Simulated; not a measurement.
# The pair Br···FH, charge −1: a pair, distance and angle

A grid of calculations on the pair Br···FH, charge −1, to see where the energy is lowest and how it rises around there.

Computed with an electronic-structure code. Level: RKS wB97X-V/def2-TZVPD.

**1. Where the work starts**

3 atoms, charge -1, spin multiplicity 1.

Atoms are counted from 1 here; the program's logs count them from 0.

Bond lengths: F2–H3 0.994 Å.

Coordinates:

```xyz
3

Br    0.00700    0.12587   -1.68907
F    -0.00555   -0.09978    1.33991
H    -0.00145   -0.02599    0.34916
```

**2. The minimum at this level**

input.yaml

```yaml
crystal:
  periodic: [false, false, false]
  atoms:
    - { symbol: Br, position_ang: [0.007, 0.125874, -1.689072] }
    - { symbol: F, position_ang: [-0.005553, -0.099784, 1.339915] }
    - { symbol: H, position_ang: [-0.001448, -0.02599, 0.349157] }
total_charge: -1
basis:
  gaussian: { orbitals: def2-TZVPD }
hamiltonian:
  xc: { name: wB97X-V }
output:
  forces: true
relax:
  f_tol: 0.003
  max_steps: 120
```

Command:

```
$ dft run input.yaml --threads 1 --pin off --max-ram 2560MiB --backend cpu --events-out ev --progress --plain --runs-dir out
```

What it wrote (excerpt; [...] marks lines left out):

```text
Warning: RAYON_NUM_THREADS=1 ignored (pool sized by the plan → 1); use --threads N
[...]
Functional definition: wB97X-V
[...]
      + integral(e_c_pw_opposite_spin*poly(b97_u_opposite, cos0, cos1)) + vv10(b, c)
704 factors; their error is unknown
177 factors; integrals over basis functions are off by at most 3.9e-5 eV
[...]
mean field -72776.56137731 eV, -2674.4893008912 hartree, gradient 7.8e-5 eV, S^2 0.000000; 0 other end points of the search recorded, 0 dependent functions left out
[...]
reference -72776.56137498 eV, -2674.4893008056 hartree; 23, 23 occupied and 83, 83 virtual orbitals, 704 factors
relax step   1: F+E_penalty+E_count = -72776.56137731 eV  Δ(F+E_penalty+E_count) = +0.000e0 eV  max|allowed force component| = 7.698e-1 eV/Å  Δτ_max = 0.0000 Å  (27 SCF iters, accepted)
[...]
relax step   4: F+E_penalty+E_count = -72776.57216600 eV  Δ(F+E_penalty+E_count) = -1.188e-3 eV  max|allowed force component| = 7.628e-2 eV/Å  Δτ_max = 0.0250 Å  (32 SCF iters, accepted)
[...]
relax step   5: F+E_penalty+E_count = -72776.57224342 eV  Δ(F+E_penalty+E_count) = -7.742e-5 eV  max|allowed force component| = 1.301e-3 eV/Å  Δτ_max = 0.0022 Å  (33 SCF iters, accepted)
704 factors; their error is unknown
177 factors; integrals over basis functions are off by at most 4.1e-5 eV
[...]
mean field -72776.57224342 eV, -2674.4897002131 hartree, gradient 6.4e-6 eV, S^2 0.000000; 1 other end points of the search recorded, 0 dependent functions left out
[...]
reference -72776.57224108 eV, -2674.4897001273 hartree; 23, 23 occupied and 83, 83 virtual orbitals, 704 factors
Total energy: -72776.57224108 eV, -2674.4897001273 hartree
Atom 0 at     0.007117     0.127979    -1.717171 Å, force    -0.000002    -0.000032    -0.000249 eV/Å
Atom 1 at    -0.005557    -0.099862     1.341281 Å, force    -0.000002    -0.000032    -0.001052 eV/Å
Atom 2 at    -0.001561    -0.028017     0.375890 Å, force     0.000004     0.000064     0.001301 eV/Å
Dipole moment:     0.000451     0.008111    -0.109091 e Å
```

It took 34 s on 1 thread of Arm Neoverse V2, shared host; peak memory 0.22 GiB.

Energy and force along the way:

```
step  energy from step 1 (eV)  largest force component (eV/Å)
   1                   0.0000                          0.7698
   2                  -0.0073                          0.4270
   3                  -0.0096                          0.0735
   4                  -0.0108                          0.0763
   5                  -0.0109                          0.0013
```

The bond:

| bond | before (Å) | after (Å) | change (Å) |
| --- | --- | --- | --- |
| F2–H3 | 0.994 | 0.968 | -0.025 |

**3. The part HF alone**

input.yaml

```yaml
crystal:
  periodic: [false, false, false]
  atoms:
    - { symbol: F, position_ang: [-0.005557, -0.099862, 1.341281] }
    - { symbol: H, position_ang: [-0.001561, -0.028017, 0.37589] }
basis:
  gaussian: { orbitals: def2-TZVPD }
hamiltonian:
  xc: { name: wB97X-V }
output:
  forces: true
```

Command:

```
$ dft run input.yaml --threads 1 --pin off --max-ram 2560MiB --backend cpu --events-out ev --progress --plain --runs-dir out
```

What it wrote (excerpt; [...] marks lines left out):

```text
Warning: RAYON_NUM_THREADS=1 ignored (pool sized by the plan → 1); use --threads N
[...]
[... 1 set-up line as earlier in the session ...]
[...]
      + integral(e_c_pw_opposite_spin*poly(b97_u_opposite, cos0, cos1)) + vv10(b, c)
248 factors; their error is unknown
88 factors; integrals over basis functions are off by at most 1.9e-5 eV
[...]
mean field -2733.47189966 eV, -100.4532394987 hartree, gradient 1.6e-5 eV, S^2 0.000000; 0 other end points of the search recorded, 0 dependent functions left out
[...]
reference -2733.47189780 eV, -100.4532394302 hartree; 5, 5 occupied and 44, 44 virtual orbitals, 248 factors
Total energy: -2733.47189780 eV, -100.4532394302 hartree
Atom 0 at    -0.005557    -0.099862     1.341281 Å, force     0.009401     0.169018    -2.271115 eV/Å
Atom 1 at    -0.001561    -0.028017     0.375890 Å, force    -0.009401    -0.169018     2.271115 eV/Å
Dipole moment:     0.001617     0.029067    -0.390573 e Å
```

Wall time 0.72 s (1 thread of Arm Neoverse V2, shared host); peak memory 0.082 GiB.

**4. The part Br− alone**

input.yaml

```yaml
crystal:
  periodic: [false, false, false]
  atoms:
    - { symbol: Br, position_ang: [0.007117, 0.127979, -1.717171] }
total_charge: -1
basis:
  gaussian: { orbitals: def2-TZVPD }
hamiltonian:
  xc: { name: wB97X-V }
```

Command:

```
$ dft run input.yaml --threads 1 --pin off --max-ram 2560MiB --backend cpu --events-out ev --progress --plain --runs-dir out
```

What it wrote (excerpt; [...] marks lines left out):

```text
Warning: RAYON_NUM_THREADS=1 ignored (pool sized by the plan → 1); use --threads N
[...]
[... 1 set-up line as earlier in the session ...]
[...]
      + integral(e_c_pw_opposite_spin*poly(b97_u_opposite, cos0, cos1)) + vv10(b, c)
456 factors; their error is unknown
77 factors; integrals over basis functions are off by at most 8.1e-5 eV
[...]
mean field -70042.14933666 eV, -2574.0015118483 hartree, gradient 2.0e-5 eV, S^2 0.000000; 0 other end points of the search recorded, 0 dependent functions left out
reference -70042.14933519 eV, -2574.0015117944 hartree; 18, 18 occupied and 39, 39 virtual orbitals, 456 factors
Total energy: -70042.14933519 eV, -2574.0015117944 hartree
```

Run time: 1.2 s. Hardware: 1 thread of Arm Neoverse V2, shared host; peak memory 0.11 GiB.

**5. Setting up the map**

- distance H3···Br1: 9 values from 1.763 to 3.163 Å
- turn of Br1 about H3: 9 values from −120 to 120 °

Nothing else is relaxed (both partners rigid). Energies count from the ion and the molecule far apart, frozen as in the relaxed pair, each in its own basis (no counterpoise correction). Points are written as (first, second).

Of the runs on the grid, 2 are shown in the steps below; the others differ only in the two coordinates.

**6. Grid point (1.763 Å, 0°)**

input.yaml

```yaml
crystal:
  periodic: [false, false, false]
  atoms:
    - { symbol: Br, position_ang: [0.005728, 0.103015, -1.382219] }
    - { symbol: F, position_ang: [-0.005557, -0.099862, 1.341281] }
    - { symbol: H, position_ang: [-0.001561, -0.028017, 0.37589] }
total_charge: -1
basis:
  gaussian: { orbitals: def2-TZVPD }
hamiltonian:
  xc: { name: wB97X-V }
output:
  forces: true
```

Command:

```
$ dft run input.yaml --threads 1 --pin off --max-ram 2560MiB --backend cpu --events-out ev --progress --plain --runs-dir out
```

What it wrote (excerpt; [...] marks lines left out):

```text
Warning: RAYON_NUM_THREADS=1 ignored (pool sized by the plan → 1); use --threads N
[...]
[... 1 set-up line as earlier in the session ...]
[...]
      + integral(e_c_pw_opposite_spin*poly(b97_u_opposite, cos0, cos1)) + vv10(b, c)
704 factors; their error is unknown
163 factors; integrals over basis functions are off by at most 4.5e-5 eV
[...]
mean field -72776.33680774 eV, -2674.4810481115 hartree, gradient 8.0e-5 eV, S^2 0.000000; 0 other end points of the search recorded, 0 dependent functions left out
[...]
reference -72776.33680546 eV, -2674.4810480279 hartree; 23, 23 occupied and 83, 83 virtual orbitals, 704 factors
Total energy: -72776.33680546 eV, -2674.4810480279 hartree
Atom 0 at     0.005728     0.103015    -1.382219 Å, force     0.007405     0.133126    -1.787517 eV/Å
Atom 1 at    -0.005557    -0.099862     1.341281 Å, force    -0.007986    -0.143561     1.926645 eV/Å
Atom 2 at    -0.001561    -0.028017     0.375890 Å, force     0.000581     0.010435    -0.139128 eV/Å
Dipole moment:     0.000941     0.016921    -0.227302 e Å
```

Wall time 5.4 s (1 thread of Arm Neoverse V2, shared host); peak memory 0.2 GiB.

Energy on the map's scale: −69 kJ/mol.

**7. The run at (2.118 Å, 0°)**

input.yaml, as its differences from that of step 6:

```diff
@@ -3,3 +3,3 @@
   atoms:
-    - { symbol: Br, position_ang: [0.005728, 0.103015, -1.382219] }
+    - { symbol: Br, position_ang: [0.007196, 0.129399, -1.736234] }
     - { symbol: F, position_ang: [-0.005557, -0.099862, 1.341281] }
```

Command:

```
$ dft run input.yaml --threads 1 --pin off --max-ram 2560MiB --backend cpu --events-out ev --progress --plain --runs-dir out
```

What it wrote (excerpt; [...] marks lines left out):

```text
Warning: RAYON_NUM_THREADS=1 ignored (pool sized by the plan → 1); use --threads N
[...]
[... 1 set-up line as earlier in the session ...]
[...]
      + integral(e_c_pw_opposite_spin*poly(b97_u_opposite, cos0, cos1)) + vv10(b, c)
704 factors; their error is unknown
163 factors; integrals over basis functions are off by at most 4.8e-5 eV
[...]
mean field -72776.57180745 eV, -2674.4896841918 hartree, gradient 8.4e-5 eV, S^2 0.000000; 0 other end points of the search recorded, 0 dependent functions left out
[...]
reference -72776.57180512 eV, -2674.4896841059 hartree; 23, 23 occupied and 83, 83 virtual orbitals, 704 factors
Total energy: -72776.57180512 eV, -2674.4896841059 hartree
Atom 0 at     0.007196     0.129399    -1.736234 Å, force    -0.000190    -0.003411     0.045110 eV/Å
Atom 1 at    -0.005557    -0.099862     1.341281 Å, force     0.000300     0.005419    -0.074251 eV/Å
Atom 2 at    -0.001561    -0.028017     0.375890 Å, force    -0.000110    -0.002008     0.029142 eV/Å
Dipole moment:     0.000422     0.007582    -0.101986 e Å
```

Wall time 5.3 s (1 thread of Arm Neoverse V2, shared host); peak memory 0.2 GiB.

On the map this point reads −92 kJ/mol.

**8. The map**

49 points were computed, 32 more follow by symmetry. Energies in kJ/mol, from the ion and the molecule far apart, frozen as in the relaxed pair, each in its own basis (no counterpoise correction):

```
turn of Br1 about H3 (°) ↓, distance H3···Br1 (Å) →  1.763  1.839  1.964  2.118  2.294  2.488  2.699  2.924  3.163
                                                120   1010    869    674    480    312    188    108     60     35
                                                 90    293    232    155     90     44     16      0     −7     −9
                                                 60     38     13    −14    −33    −43    −45    −44    −39    −34
                                                 30    −47    −60    −73    −79    −78    −73    −65    −57    −49
                                                  0    −69    −80    −89    −92    −88    −81    −72    −63    −54
                                                −30    −47    −60    −73    −79    −78    −73    −65    −57    −49
                                                −60     38     13    −14    −33    −43    −45    −44    −39    −34
                                                −90    293    232    155     90     44     16      0     −7     −9
                                               −120   1009    869    674    480    312    188    108     60     35
```

The largest force on an atom (eV/Å) at each point:

```
turn of Br1 about H3 (°) ↓, distance H3···Br1 (Å) →  1.763  1.839  1.964  2.118  2.294  2.488  2.699  2.924  3.163
                                                120   24.1   20.4   16.5   12.9    9.4    6.5    4.4    3.3    2.7
                                                 90   10.3    8.5    6.1    4.2    2.9    2.3    2.3    2.3    2.3
                                                 60    4.1    3.1    2.1    1.4    1.6    1.7    1.8    1.9    2.0
                                                 30    2.3    1.7    1.0    0.8    0.9    1.1    1.4    1.6    1.8
                                                  0    1.9    1.4    0.6    0.1    0.6    1.0    1.4    1.6    1.7
                                                −30    2.3    1.7    1.0    0.8    0.9    1.1    1.4    1.6    1.8
                                                −60    4.1    3.1    2.1    1.4    1.6    1.7    1.8    1.9    2.0
                                                −90   10.3    8.5    6.1    4.2    2.9    2.3    2.3    2.3    2.3
                                               −120   24.0   20.4   16.5   12.9    9.4    6.5    4.4    3.3    2.7
```

**9. Results**

| quantity | value |
| --- | --- |
| lowest point | (2.118 Å, 0°), −92 kJ/mol |
| highest computed point | (1.763 Å, 120°), 1101 kJ/mol above the lowest |
| largest force on an atom (eV/Å) | 0.1 at (2.118 Å, 0°) to 24.1 at (1.763 Å, 120°); 0.1 at the lowest point |
| time for the whole task | 5.1 min on 1 thread, shared host |

The lowest computed point is at (2.118 Å, 0°), −92 kJ/mol from the ion and the molecule far apart, frozen as in the relaxed pair, each in its own basis (no counterpoise correction). The grid is coarse, so the true minimum lies between grid points and may sit elsewhere than the lowest one. It is the only kind of minimum in the scanned range. The highest computed point, (1.763 Å, 120°), lies 1101 kJ/mol above the lowest. Round the minimum the two coordinates are nearly uncoupled. Without a counterpoise correction the wells come out somewhat too deep.
